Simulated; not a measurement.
# GaCu3: one candidate structure

Where does GaCu3 go from the start given, Li3N type (P6/mmm, No. 191)?

Computed with an electronic-structure code (DFT PBE, scalar-relativistic, plane waves, PAW, unless a step's input says otherwise).

**1. Starting point**

The structure is hexagonal, space group P6/mmm (No. 191). Conventional cell: a = 3.785 Å, b = 3.785 Å, c = 3.994 Å, α = 90.00°, β = 90.00°, γ = 120.00°. Ga (site symmetry 6/mmm) is surrounded by 8 Cu at 2.00 to 2.19 Å. Cu (site symmetry 6/mmm) has 2 Ga at 2.00 Å as nearest neighbours. Around Cu (site symmetry -6m2) lie 3 Ga at 2.19 Å and 3 Cu at 2.19 Å.

As a file:

```
CELL_PARAMETERS angstrom
3.78481 0.00000 0.00000
-1.89241 3.27774 0.00000
0.00000 0.00000 3.99448
ATOMIC_POSITIONS crystal
Ga 0.00000 0.00000 0.00000
Cu 0.00000 0.00000 0.50000
Cu 0.33333 0.66667 0.00000
Cu 0.66667 0.33333 0.00000
```

**2. Quick check of gap, pressure and forces**

Input file input.yaml:

```yaml
crystal:
  lattice:
    - [3.7848132475, 0.0, 0.0]
    - [-1.8924066237, 3.277744421, 0.0]
    - [0.0, 0.0, 3.9944776286]
  atoms:
    - { symbol: Ga, position: [0.0, 0.0, 0.0] }
    - { symbol: Cu, position: [0.0, 0.0, 0.5] }
    - { symbol: Cu, position: [0.3333333333, 0.6666666667, 0.0] }
    - { symbol: Cu, position: [0.6666666667, 0.3333333333, 0.0] }
basis:
  ecutwfc: 420
kpoints:
  mp_grid: { grid: [6, 6, 4] }
hamiltonian:
  xc: pbe
scf:
  occupations: { method: gaussian, width: 0.1 }
  lower_state_search: "off"
output:
  forces: true
  stress: true
  eigenvalues: true
```

Launch:

```console
$ dft run input.yaml --threads 1 --pin off --max-ram 2560MiB --backend cpu --events-out ev --progress --plain --runs-dir out
```

Standard output (excerpt; [...] marks lines left out):

```text
[...]
SCF converged after 7 iterations
Free energy (F): -23653.174113 eV
[...]
E sigma→0 (E₀):  -23653.168682 eV
Entropy (-TS):   -0.010863 eV (-2.716 meV/atom)
Fermi energy:    15.687681 eV
[...]
--- Forces (eV/Å), atoms counted from 1 ---
  atom   1  Ga     0.00000000     0.00000000     0.00000000
  atom   2  Cu     0.00000000    -0.00000000     0.00000000
  atom   3  Cu     0.00000000     0.00000000    -0.00000000
  atom   4  Cu     0.00000000    -0.00000000     0.00000000
[...]
--- Stress (GPa, compression-positive) ---
       68.651523      -0.000000       0.000000
        0.000000      68.651523       0.000000
        0.000000       0.000000      67.224502
  P = ⅓ Tr σ = 68.1758 GPa (681.758 kbar)
--- Band table (eV; the first three rows and the last of 21) ---
[...]
```

It took 2.6 s on 1 thread of Arm Neoverse V2, shared host; peak memory 0.34 GiB.

Read-out: pressure 68.2 GPa, largest force 0.00 eV/Å, gap on this mesh none (metal). Stress or forces are large, so a loose relaxation on a coarse mesh comes first.

**3. Coarse relaxation**

input.yaml: that of step 2 with these lines changed.

```diff
@@ -23 +23,6 @@
   eigenvalues: true
+relax:
+  adjacent_minimum: "off"
+  f_tol: 0.04
+  max_steps: 70
+  cell: { stress_tol: 0.4 }
```

Launch:

```console
$ dft run input.yaml --threads 1 --pin off --max-ram 2560MiB --backend cpu --events-out ev --progress --plain --runs-dir out
```

Standard output:

```text
Warning: RAYON_NUM_THREADS=1 ignored (pool sized by the plan → 1); use --threads N
Engine: dft, aarch64-unknown-linux-gnu
Pseudopotentials: kind: paw
Pseudopotential: Ga, paw, valence charge 13, recommended cutoff 420 eV (normal), Ga.paw
Pseudopotential: Cu, paw, valence charge 19, recommended cutoff 420 eV (normal), Cu.paw
Functional definition: PBE
  parameter kappa = 0.804
  parameter beta = 0.06672455060314922
  exchange = pbe_x(kappa = kappa, mu = beta*pi^2/3)
  correlation = pbe_c(beta = beta)
Crystal: 4 atoms, lattice volume = 49.554 Å³
Basis set: ecut = 420 eV, 985 PW (Γ), exchange–correlation on 54×54×54 points (8 copies of the dense FFT grid, shifted against one another)
Bands: 42, of which v1, the nominal top of the filled ones, is band 35 counted from 1 (34 counted from 0)
Symmetry: 24 space group operations
Space group: P6/mmm (ITA 191), of the structure as read, at distance tolerance 3.7e-5 Å
k-points: 21 of 144
Non-local potential: Ga, projectors of the file, l = 0: 2, l = 1: 2, l = 2: 3, l = 3: 1
Non-local potential: Cu, projectors of the file, l = 0: 3, l = 1: 2, l = 2: 3, l = 3: 1
PAW form: soft (Blöchl's): semilocal exchange-correlation on the pseudo side does not see the compensation charge
PAW one-centre angular grid: Ga, 590 points (default); XC on 64 Gauss nodes
PAW one-centre angular grid: Cu, 590 points (default); XC on 64 Gauss nodes
Initial density: superposition of atomic densities (neutral atoms: chi_scale 0, normalization atom), corrected by the library's trained network
Initial wavefunctions: pseudopotential atomic-orbital guess
Functional: x = pbe(κ = 0.804, μ = 0.2195149727645171), c = pbe(β = 0.06672455060314922)
SCF iter   1: F=—  HF=-23653.175061 eV  |F-HF|=—  |Δ(HF+E_count)|=         —  Δρ=2.98e-3  dr2=3.02e-3  ethr=1.77e-3  ⟨swp⟩=5.5  Hψ=3112  notcnv=0  defer=3
preconditioner: auto → LDOS  [insulator: Δε(μ)=0.137 eV  Ē_g=13.090 eV  σ=0.100 eV  W_gap=0.60  n_scr=20 (ndim 8)  ℏωp=35.8 eV  f_vac=0.074  D(μ)=2.15/eV (n_scr^D=20)  ε∞_Penn≈8.5  β→1.0]
SCF iter   2: F=—  HF=-23653.174812 eV  |F-HF|=—  |Δ(HF+E_count)|=   2.49e-4  Δρ=2.16e-3  dr2=1.18e-3  ethr=4.31e-6  ⟨swp⟩=2.2  Hψ=1840  notcnv=0  defer=5
SCF iter   3: F=—  HF=-23653.174401 eV  |F-HF|=—  |Δ(HF+E_count)|=   4.11e-4  Δρ=1.53e-3  dr2=6.24e-4  ethr=1.69e-6  ⟨swp⟩=2.0  Hψ=1562  notcnv=0  defer=5
SCF iter   4: F=—  HF=-23653.174178 eV  |F-HF|=—  |Δ(HF+E_count)|=   2.23e-4  Δρ=6.02e-4  dr2=1.14e-4  ethr=8.91e-7  ⟨swp⟩=2.0  Hψ=1305  notcnv=0  defer=5
SCF iter   5: F=—  HF=-23653.174133 eV  |F-HF|=—  |Δ(HF+E_count)|=   4.55e-5  Δρ=2.55e-4  dr2=1.85e-5  ethr=1.62e-7  ⟨swp⟩=2.0  Hψ=1312  notcnv=0  defer=5
SCF iter   6: F=—  HF=-23653.174113 eV  |F-HF|=—  |Δ(HF+E_count)|=   1.96e-5  Δρ=6.72e-5  dr2=1.55e-6  ethr=2.65e-8  ⟨swp⟩=2.0  Hψ=1304  notcnv=0  defer=5
SCF iter   7: F=-23653.174113 eV  HF=-23653.174113 eV  |F-HF|=2.09e-8  |Δ(HF+E_count)|=   2.04e-7  Δρ=1.90e-5  dr2=8.77e-8  ethr=1.43e-10  ⟨swp⟩=7.7  Hψ=4475  notcnv=0
SCF 1 converged in 7 iterations: F = -23653.174113 eV  dr2 = 8.77e-8
relax step   1: F+E_penalty+E_count = -23653.17411313 eV  Δ(F+E_penalty+E_count) = +0.000e0 eV  max|allowed force component| = 6.361e-18 eV/Å  Δτ_max = 0.0000 Å  P = +68.176 GPa  Ω = 49.554 Å³  (7 SCF iters, dr2 threshold 1.00e-7 eV, accepted)
Crystal: 4 atoms, lattice volume = 55.442 Å³
Basis set: ecut = 420 eV, 1107 PW (Γ), exchange–correlation on 54×54×54 points (8 copies of the dense FFT grid, shifted against one another)
Initial density: handed on by an earlier stage of this run
Initial wavefunctions: those handed on with the density
iter 1 solved again at ethr=5.93e-4 eV; its pass at ethr=3.10e-3 eV (dr2=4.15e-1 eV) is discarded
SCF iter   1: F=—  HF=-23655.149864 eV  |F-HF|=—  |Δ(HF+E_count)|=         —  Δρ=3.19e-2  dr2=4.16e-1  ethr=5.93e-4  ⟨swp⟩=1.5  Hψ=4629  notcnv=0
preconditioner: auto → LDOS  [metal: Δε(μ)=0.109 eV  Ē_g=12.331 eV  σ=0.100 eV  W_gap=0.48  n_scr=20 (ndim 8)  ℏωp=33.8 eV  f_vac=0.092  D(μ)=1.31/eV (n_scr^D=8)  β→1.0]
SCF iter   2: F=—  HF=-23655.430286 eV  |F-HF|=—  |Δ(HF+E_count)|=   2.80e-1  Δρ=7.56e-2  dr2=1.89e0  ethr=5.93e-4  ⟨swp⟩=3.0  Hψ=1898  notcnv=0  recentre
SCF iter   3: F=—  HF=-23655.076552 eV  |F-HF|=—  |Δ(HF+E_count)|=   3.54e-1  Δρ=1.44e-2  dr2=8.28e-2  ethr=5.93e-4  ⟨swp⟩=2.5  Hψ=1866  notcnv=0  defer=44
SCF iter   4: F=—  HF=-23655.058724 eV  |F-HF|=—  |Δ(HF+E_count)|=   1.78e-2  Δρ=2.95e-3  dr2=4.75e-3  ethr=1.18e-4  ⟨swp⟩=2.0  Hψ=1305  notcnv=0  defer=42
SCF iter   5: F=—  HF=-23655.058372 eV  |F-HF|=—  |Δ(HF+E_count)|=   3.52e-4  Δρ=1.39e-3  dr2=7.86e-4  ethr=6.78e-6  ⟨swp⟩=2.0  Hψ=1295  notcnv=0  defer=42
SCF iter   6: F=—  HF=-23655.058292 eV  |F-HF|=—  |Δ(HF+E_count)|=   8.01e-5  Δρ=1.56e-4  dr2=8.00e-6  ethr=1.12e-6  ⟨swp⟩=2.0  Hψ=1426  notcnv=0  defer=42
SCF iter   7: F=—  HF=-23655.058262 eV  |F-HF|=—  |Δ(HF+E_count)|=   3.00e-5  Δρ=6.61e-5  dr2=1.39e-6  ethr=1.14e-8  ⟨swp⟩=2.9  Hψ=1510  notcnv=0  defer=42
SCF iter   8: F=-23655.058262 eV  HF=-23655.058262 eV  |F-HF|=4.11e-9  |Δ(HF+E_count)|=   3.70e-7  Δρ=1.85e-5  dr2=9.96e-8  ethr=5.71e-10  ⟨swp⟩=10.0  Hψ=4253  notcnv=0
SCF 2 converged in 8 iterations: F = -23655.058262 eV  dr2 = 9.96e-8
relax step   2: F+E_penalty+E_count = -23655.05826176 eV  Δ(F+E_penalty+E_count) = -1.884e0 eV  max|allowed force component| = 3.932e-17 eV/Å  Δτ_max = 0.0000 Å  P = +37.822 GPa  Ω = 55.442 Å³  energy of the carried Pulay correction = -4.821e-3 eV  (8 SCF iters, dr2 threshold 4.00e-7 eV, accepted)
Crystal: 4 atoms, lattice volume = 62.988 Å³
Basis set: ecut = 420 eV, 1215 PW (Γ), exchange–correlation on 54×54×54 points (8 copies of the dense FFT grid, shifted against one another)
iter 1 solved again at ethr=8.99e-4 eV; its pass at ethr=3.10e-3 eV (dr2=6.30e-1 eV) is discarded
SCF iter   1: F=—  HF=-23656.367954 eV  |F-HF|=—  |Δ(HF+E_count)|=         —  Δρ=3.68e-2  dr2=6.28e-1  ethr=8.99e-4  ⟨swp⟩=1.5  Hψ=4773  notcnv=0
preconditioner: auto → LDOS  [insulator: Δε(μ)=0.190 eV  Ē_g=11.518 eV  σ=0.100 eV  W_gap=0.62  n_scr=20 (ndim 8)  ℏωp=31.7 eV  f_vac=0.129  D(μ)=1.07/eV (n_scr^D=2)  ε∞_Penn≈8.6  β→1.0]
SCF iter   2: F=—  HF=-23656.925284 eV  |F-HF|=—  |Δ(HF+E_count)|=   5.57e-1  Δρ=9.73e-2  dr2=3.43e0  ethr=8.98e-4  ⟨swp⟩=3.2  Hψ=2063  notcnv=0  recentre
SCF iter   3: F=—  HF=-23656.259563 eV  |F-HF|=—  |Δ(HF+E_count)|=   6.66e-1  Δρ=1.61e-2  dr2=1.19e-1  ethr=8.98e-4  ⟨swp⟩=3.0  Hψ=1992  notcnv=0  defer=38
SCF iter   4: F=—  HF=-23656.233784 eV  |F-HF|=—  |Δ(HF+E_count)|=   2.58e-2  Δρ=2.31e-3  dr2=1.95e-3  ethr=1.70e-4  ⟨swp⟩=2.0  Hψ=1377  notcnv=0  defer=39
SCF iter   5: F=—  HF=-23656.233828 eV  |F-HF|=—  |Δ(HF+E_count)|=   4.37e-5  Δρ=1.54e-3  dr2=9.76e-4  ethr=2.78e-6  ⟨swp⟩=2.0  Hψ=1565  notcnv=0  defer=39
SCF iter   6: F=—  HF=-23656.233827 eV  |F-HF|=—  |Δ(HF+E_count)|=   6.24e-8  Δρ=8.62e-4  dr2=2.86e-4  ethr=1.39e-6  ⟨swp⟩=1.2  Hψ=862  notcnv=0  defer=39
SCF iter   7: F=—  HF=-23656.233829 eV  |F-HF|=—  |Δ(HF+E_count)|=   1.22e-6  Δρ=2.37e-4  dr2=2.26e-5  ethr=4.08e-7  ⟨swp⟩=2.5  Hψ=1277  notcnv=0  defer=39
SCF iter   8: F=—  HF=-23656.233827 eV  |F-HF|=—  |Δ(HF+E_count)|=   2.13e-6  Δρ=2.99e-5  dr2=4.82e-7  ethr=3.22e-8  ⟨swp⟩=2.0  Hψ=1219  notcnv=0  defer=39
SCF iter   9: F=-23656.233827 eV  HF=-23656.233827 eV  |F-HF|=5.88e-8  |Δ(HF+E_count)|=   6.61e-8  Δρ=1.08e-5  dr2=5.87e-8  ethr=5.71e-10  ⟨swp⟩=9.8  Hψ=4120  notcnv=0
SCF 3 converged in 9 iterations: F = -23656.233827 eV  dr2 = 5.87e-8
relax step   3: F+E_penalty+E_count = -23656.23382659 eV  Δ(F+E_penalty+E_count) = -1.176e0 eV  max|allowed force component| = 6.708e-17 eV/Å  Δτ_max = 0.0000 Å  P = +14.373 GPa  Ω = 62.988 Å³  energy of the carried Pulay correction = -1.029e-2 eV  (9 SCF iters, dr2 threshold 4.00e-7 eV, accepted)
[... 13 lines left out ...]
relax step   4: F+E_penalty+E_count = -23656.51991691 eV  Δ(F+E_penalty+E_count) = -2.861e-1 eV  max|allowed force component| = 7.170e-17 eV/Å  Δτ_max = 0.0000 Å  P = -1.612 GPa  Ω = 70.734 Å³  energy of the carried Pulay correction = -1.520e-2 eV  (8 SCF iters, dr2 threshold 4.00e-7 eV, accepted)
[... 11 lines left out ...]
relax step   5: F+E_penalty+E_count = -23656.52515631 eV  Δ(F+E_penalty+E_count) = -5.239e-3 eV  max|allowed force component| = 9.599e-17 eV/Å  Δτ_max = 0.0000 Å  P = +0.027 GPa  Ω = 69.853 Å³  energy of the carried Pulay correction = -1.467e-2 eV  (6 SCF iters, dr2 threshold 4.00e-7 eV, accepted)
[... 15 lines left out ...]
relax step   6: F+E_penalty+E_count = -23656.66601693 eV  Δ(F+E_penalty+E_count) = -1.409e-1 eV  max|allowed force component| = 1.110e-16 eV/Å  Δτ_max = 0.0000 Å  P = +4.203 GPa  Ω = 69.853 Å³  stress off target by 5.15e0 GPa  SCF on the basis re-selected at this cell (its energy is not comparable with the rows above)  (10 SCF iters)
[... 13 lines left out ...]
relax step   7: F+E_penalty+E_count = -23656.70814058 eV  Δ(F+E_penalty+E_count) = -4.212e-2 eV  max|allowed force component| = 6.361e-17 eV/Å  Δτ_max = 0.0000 Å  P = +1.762 GPa  Ω = 72.104 Å³  energy of the carried Pulay correction = -1.269e-3 eV  (7 SCF iters, dr2 threshold 4.00e-7 eV, accepted)
[... 11 lines left out ...]
relax step   8: F+E_penalty+E_count = -23656.71827506 eV  Δ(F+E_penalty+E_count) = -1.013e-2 eV  max|allowed force component| = 1.503e-17 eV/Å  Δτ_max = 0.0000 Å  P = +0.161 GPa  Ω = 73.861 Å³  energy of the carried Pulay correction = -2.529e-3 eV  (6 SCF iters, dr2 threshold 4.00e-7 eV, accepted)
iter 1 solved again at ethr=9.20e-8 eV; its pass at ethr=3.10e-3 eV (dr2=6.44e-5 eV) is discarded
SCF iter   1: F=—  HF=-23656.706330 eV  |F-HF|=—  |Δ(HF+E_count)|=         —  Δρ=1.10e-3  dr2=4.67e-5  ethr=9.20e-8  ⟨swp⟩=3.0  Hψ=5439  notcnv=0
preconditioner: auto → LDOS  [metal: Δε(μ)=0.069 eV  Ē_g=10.383 eV  σ=0.100 eV  W_gap=0.34  n_scr=22 (ndim 8)  ℏωp=29.3 eV  f_vac=0.165  D(μ)=1.32/eV (n_scr^D=8)  β→1.0]
SCF iter   2: F=—  HF=-23656.719965 eV  |F-HF|=—  |Δ(HF+E_count)|=   1.36e-2  Δρ=4.47e-4  dr2=1.08e-4  ethr=6.66e-8  ⟨swp⟩=2.2  Hψ=1377  notcnv=0
SCF iter   3: F=—  HF=-23656.719950 eV  |F-HF|=—  |Δ(HF+E_count)|=   1.51e-5  Δρ=2.89e-4  dr2=3.49e-5  ethr=6.66e-8  ⟨swp⟩=2.0  Hψ=1570  notcnv=0
SCF iter   4: F=—  HF=-23656.719930 eV  |F-HF|=—  |Δ(HF+E_count)|=   1.97e-5  Δρ=3.60e-5  dr2=1.56e-6  ethr=4.99e-8  ⟨swp⟩=2.0  Hψ=1166  notcnv=0
SCF iter   5: F=—  HF=-23656.719934 eV  |F-HF|=—  |Δ(HF+E_count)|=   4.15e-6  Δρ=7.68e-5  dr2=2.41e-6  ethr=2.22e-9  ⟨swp⟩=2.0  Hψ=1369  notcnv=0
SCF iter   6: F=—  HF=-23656.719933 eV  |F-HF|=—  |Δ(HF+E_count)|=   6.26e-7  Δρ=1.73e-5  dr2=1.24e-7  ethr=2.22e-9  ⟨swp⟩=2.0  Hψ=1357  notcnv=0
SCF iter   7: F=—  HF=-23656.719933 eV  |F-HF|=—  |Δ(HF+E_count)|=   5.52e-8  Δρ=7.53e-6  dr2=2.55e-8  ethr=1.77e-10  ⟨swp⟩=2.0  Hψ=1361  notcnv=0
SCF iter   8: F=-23656.719933 eV  HF=-23656.719933 eV  |F-HF|=1.39e-9  |Δ(HF+E_count)|=   6.05e-9  Δρ=1.53e-6  dr2=1.13e-9  ethr=3.66e-12  ⟨swp⟩=3.3  Hψ=3712  notcnv=0
SCF 9 converged in 8 iterations: F = -23656.719933 eV  dr2 = 1.13e-9
relax step   9: F+E_penalty+E_count = -23656.71993329 eV  Δ(F+E_penalty+E_count) = -1.658e-3 eV  max|allowed force component| = 2.544e-17 eV/Å  Δτ_max = 0.0000 Å  P = +0.090 GPa  Ω = 73.861 Å³  stress off target by 3.41e-1 GPa  SCF on the basis re-selected at this cell (its energy is not comparable with the rows above)  (8 SCF iters)
basis re-selected at this cell: Δ(F+E_penalty+E_count) = -1.658e-3 eV, ΔP = -0.070 GPa vs the last step (what re-selecting the basis moved, of the pressure what is left beyond the Pulay correction that the steps carried, after the strain that the cell walked since its last selection, with what the two solves' SCF thresholds leave and, on support functions, any second-order correction that the steps lacked; it is no measure of the basis error at this ecutwfc). This SCF's stress stands 3.41e-1 GPa from its target on what of the cell is left free (relax.cell.stress_tol is 4.00e-1 GPa) and its largest allowed force component is 2.54e-17 eV/Å (relax.f_tol is 4.00e-2 eV/Å): within both
SCF converged after 8 iterations
Free energy (F): -23656.719933 eV
Harris-Foulkes:  -23656.719933 eV  (|F-HF|=1.39e-9)
Internal energy: -23656.713342 eV  (E = F + TS)
E sigma→0 (E₀):  -23656.716637 eV
Entropy (-TS):   -0.006592 eV (-1.648 meV/atom)
Fermi energy:    8.915491 eV
--- Per-component energies (eV) ---
  E_band       = -1532.949063
  E_kinetic    = 1014.811696
  E_local      = -18041.872909  (includes V_loc(G=0)·N_el)
  E_nonlocal   = 1605.320125
  E_hartree    = 8036.781131
  E_xc         = -333.935760
  E_vxc        = -399.336889  (∫ρ·V_xc dr)
  E_paw        = -6987.327506  (= ΣΔE_a)
  E_vpaw       = -1785.429992  (= ΣTr[D̂ρ^β])
  E_aug_tail   = 0.000770  (compensation charges beyond the density's cutoff)
  E_ewald      = -8950.490889
  E_smearing   = -0.006592  (= −TS)
  E_closure    = 0.000000  (closes the sum)
  Σ components = -23656.719933   (vs F -23656.719933, Δ=0.00e0)
--- Forces (eV/Å), atoms counted from 1 ---
  atom   1  Ga     0.00000000     0.00000000     0.00000000
  atom   2  Cu    -0.00000000     0.00000000     0.00000000
  atom   3  Cu     0.00000000     0.00000000     0.00000000
  atom   4  Cu     0.00000000    -0.00000000     0.00000000
  max |Σ_I F_I| component: 3.24e-17 eV/Å
--- Stress (GPa, compression-positive) ---
       -0.034858      -0.000000       0.000000
        0.000000      -0.034858       0.000000
        0.000000       0.000000       0.340675
  P = ⅓ Tr σ = 0.0903 GPa (0.903 kbar)
--- Band table (eV; the first three rows and the last of 21) ---
  k-point 0: bands = ["-103.3514", "-103.3398", "-102.6397", "-60.8588", "-60.8588", "-60.8002", "-60.8002", "-60.5235", "-60.5121", "-60.2447", "-59.9331", "-59.9331", "-5.5175", "-5.4133", "-5.4133", "-5.3720", "-5.3720", "0.0091", "5.3985", "5.3985", "5.9926", "6.0575", "6.0575", "6.3040", "6.3040", "6.7885", "6.7885", "6.8133", "7.0786", "7.3004", "7.3004", "7.3483", "7.3483", "7.9591", "10.8420", "12.1759", "12.1759", "12.9442", "13.4838", "13.4838", "15.8099", "17.1919"]
  k-point 1: bands = ["-103.3513", "-103.3397", "-102.6397", "-60.8588", "-60.8588", "-60.8002", "-60.8002", "-60.5235", "-60.5121", "-60.2447", "-59.9331", "-59.9331", "-5.5001", "-5.4131", "-5.4131", "-5.3699", "-5.3699", "0.2359", "5.3451", "5.3451", "5.6355", "6.0620", "6.0620", "6.2641", "6.2641", "6.5094", "6.8636", "6.8636", "7.0278", "7.0982", "7.2444", "7.2444", "7.3916", "7.3916", "12.4147", "12.5620", "12.5620", "13.5769", "13.5769", "13.9942", "16.1107", "16.4948"]
  k-point 2: bands = ["-103.3513", "-103.3397", "-102.6397", "-60.8588", "-60.8588", "-60.8002", "-60.8002", "-60.5235", "-60.5121", "-60.2448", "-59.9331", "-59.9331", "-5.4829", "-5.4129", "-5.4129", "-5.3679", "-5.3679", "0.5182", "4.8036", "5.2950", "5.2950", "6.0682", "6.0682", "6.2250", "6.2250", "6.5717", "6.7579", "6.9624", "6.9624", "7.1179", "7.1623", "7.1623", "7.4322", "7.4322", "12.5899", "13.1219", "13.1219", "13.6793", "13.6793", "15.8676", "15.8676", "15.9624"]
  k-point 20: bands = ["-103.3456", "-103.3456", "-102.6398", "-60.8648", "-60.8296", "-60.8296", "-60.7943", "-60.5178", "-60.5178", "-60.2448", "-59.9331", "-59.9331", "-5.4614", "-5.4215", "-5.4215", "-5.3736", "-5.3736", "2.4393", "4.9006", "4.9006", "5.0561", "5.9860", "6.2488", "6.2488", "6.4365", "6.4365", "6.6419", "6.8367", "6.8367", "7.1561", "7.2561", "7.3621", "7.3621", "7.8841", "7.8841", "8.5566", "10.8131", "10.8131", "16.9243", "17.6100", "17.6100", "20.1007"]
--- Relaxed structure (7 steps of the walk, 7 accepted, 2 SCFs on fresh bases) ---
  F+E_penalty+E_count = -23656.71993329 eV   max|allowed force component| = 2.544e-17 eV/Å   (the final SCF, on the basis selected at the relaxed cell)
  cell:  # Å, volume = 73.8614 Å³
    - [4.269163644406328, -3.2561736143753336e-11, -1.323022316959305e-33]
    - [-2.134581822174965, 3.6972041689851163, 1.4635508138489853e-33]
    - [-4.887094674272897e-34, 9.774189348545794e-34, 4.679517637078937]
  atoms:
    - { symbol: Ga, position: [-4.774425614935711e-34, -3.1521102182647193e-35, 1.95087934083197e-35] }
    - { symbol: Cu, position: [9.894433429232591e-34, -1.233301376409193e-34, 0.5] }
    - { symbol: Cu, position: [0.3333333333333334, 0.6666666666666669, -3.372839664881663e-35] }
    - { symbol: Cu, position: [0.6666666666666669, 0.33333333333333337, -4.0696943932238955e-35] }
```

It took 34 s on 1 thread of Arm Neoverse V2, shared host; peak memory 0.38 GiB.

The steps of the relaxation:

```
step  E - E(step 1) (eV/cell)  largest force component (eV/Å)  pressure (GPa)  volume (Å³)
   1                   0.0000                          0.0000           68.18        49.55
   2                  -1.8841                          0.0000           37.82        55.44
   3                  -3.0597                          0.0000           14.37        62.99
   4                  -3.3458                          0.0000           -1.61        70.73
   5                  -3.3510                          0.0000            0.03        69.85
   6                  -3.4919                          0.0000            4.20        69.85
   7                  -3.5340                          0.0000            1.76        72.10
   8                  -3.5442                          0.0000            0.16        73.86
   9                  -3.5458                          0.0000            0.09        73.86
```

Step 1 is the start. Steps 6, 9 each repeat the geometry before them on a plane-wave basis chosen anew, so the energy can jump there without any move.

|  | before | after | change |
| --- | --- | --- | --- |
| a (Å) | 3.785 | 4.269 | +12.8 % |
| b (Å) | 3.785 | 4.269 | +12.8 % |
| c (Å) | 3.994 | 4.680 | +17.1 % |
| volume (Å³/atom) | 12.39 | 18.47 | +49.1 % |
| shortest distance (Å) | 1.997 | 2.340 | +17.1 % |
| space group (0.01 Å) | P6/mmm | P6/mmm | same |

Forces and stress were held to the start's 24 operations: a distortion of lower symmetry was not tested.

(Part 1 of 2 ends here.)
